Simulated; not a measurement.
# ZnAuF3: one candidate of a structure search

Where does this trial cell of ZnAuF3 go when cell and atoms are let free?

Computed with an electronic-structure code (DFT PBE, scalar-relativistic, plane waves, PAW, unless a step's input says otherwise).

## (1) The system as given

Symmetry: P-62m, No. 189, hexagonal system. The conventional cell has a = 4.596 Å, b = 4.596 Å, c = 4.196 Å, α = 90.00°, β = 90.00°, γ = 120.00°. Around Zn (site symmetry -62m) lie 3 F at 1.86 Å and 2 Au at 2.10 Å. Around Au (site symmetry -62m) lie 2 Zn at 2.10 Å. Around F (site symmetry m2m) lie 1 Zn at 1.86 Å.

Coordinates:

```
Zn Au F
1.0
     4.59634    0.00000    0.00000
    -2.29817    3.98055    0.00000
     0.00000    0.00000    4.19601
Zn Au F
1 1 3
Direct
  0.00000 0.00000 0.00000
  0.00000 0.00000 0.50000
  0.40419 0.00000 0.00000
  0.00000 0.40419 0.00000
  0.59581 0.59581 0.00000
```

Recipe of the guess: random cell by space group and Wyckoff sites (P-62m, No. 189). The dimensions are guesses.

## (2) The guess as it stands, on a coarse mesh

input.yaml reads:

```yaml
crystal:
  lattice:
    - [4.59634217, 0.0, 0.0]
    - [-2.29817109, 3.98054908, 0.0]
    - [0.0, 0.0, 4.19601385]
  atoms:
    - { symbol: Zn, position: [0.0, 0.0, 0.0] }
    - { symbol: Au, position: [0.0, 0.0, 0.5] }
    - { symbol: F, position: [0.40419318, 0.0, 0.0] }
    - { symbol: F, position: [0.0, 0.40419318, 0.0] }
    - { symbol: F, position: [0.59580682, 0.59580682, 0.0] }
basis:
  ecutwfc: 420
kpoints:
  mp_grid: { grid: [6, 6, 4] }
hamiltonian:
  xc: pbe
scf:
  occupations: { method: gaussian, width: 0.1 }
  lower_state_search: "off"
output:
  forces: true
  stress: true
  eigenvalues: true
```

Started as:

```console
$ dft run input.yaml --threads 1 --pin off --max-ram 2560MiB --backend cpu --events-out ev --progress --plain --runs-dir out
```

The program printed (excerpt; [...] marks lines left out):

```text
Warning: RAYON_NUM_THREADS=1 ignored (pool sized by the plan → 1); use --threads N
[...]
Pseudopotentials: kind: paw
Pseudopotential: Zn, paw, valence charge 12, recommended cutoff 420 eV (normal), Zn.paw
Pseudopotential: Au, paw, valence charge 19, recommended cutoff 420 eV (normal), Au.paw
Pseudopotential: F, paw, valence charge 7, recommended cutoff 420 eV (normal), F.paw
Functional definition: PBE
[...]
Crystal: 5 atoms, lattice volume = 76.770 Å³
Basis set: ecut = 420 eV, 1509 PW (Γ), exchange–correlation on 64×64×60 points (8 copies of the dense FFT grid, shifted against one another)
Bands: 32, of which v1, the nominal top of the filled ones, is band 26 counted from 1 (25 counted from 0)
Symmetry: 12 space group operations
[...]
SCF converged after 9 iterations
Free energy (F): -18886.440698 eV
[...]
E sigma→0 (E₀):  -18886.440508 eV
Entropy (-TS):   -0.000380 eV (-0.076 meV/atom)
Fermi energy:    4.906935 eV
[...]
--- Forces (eV/Å), atoms counted from 1 ---
  atom   1  Zn    -0.00000000    -0.00000000     0.00000000
  atom   2  Au    -0.00000000     0.00000000     0.00000000
  atom   3  F     -0.82418935    -0.00000000     0.00000000
  atom   4  F      0.41209468    -0.71376892     0.00000000
  atom   5  F      0.41209468     0.71376892     0.00000000
[...]
--- Stress (GPa, compression-positive) ---
        7.521612       0.000000       0.000000
        0.000000       7.521612       0.000000
        0.000000       0.000000      55.656054
  P = ⅓ Tr σ = 23.5664 GPa (235.664 kbar)
--- Band table (eV; the first three rows and the last of 21) ---
[...]
```

It took 2.6 s on 1 thread of Intel Xeon Platinum 8488C (Sapphire Rapids), shared host; peak memory 0.39 GiB.

The probe gives pressure 23.6 GPa, largest force 0.82 eV/Å, gap on this mesh 0.26 eV. A guess like this is first relaxed loosely on the coarse mesh.

(Part 1 of 4 ends here.)
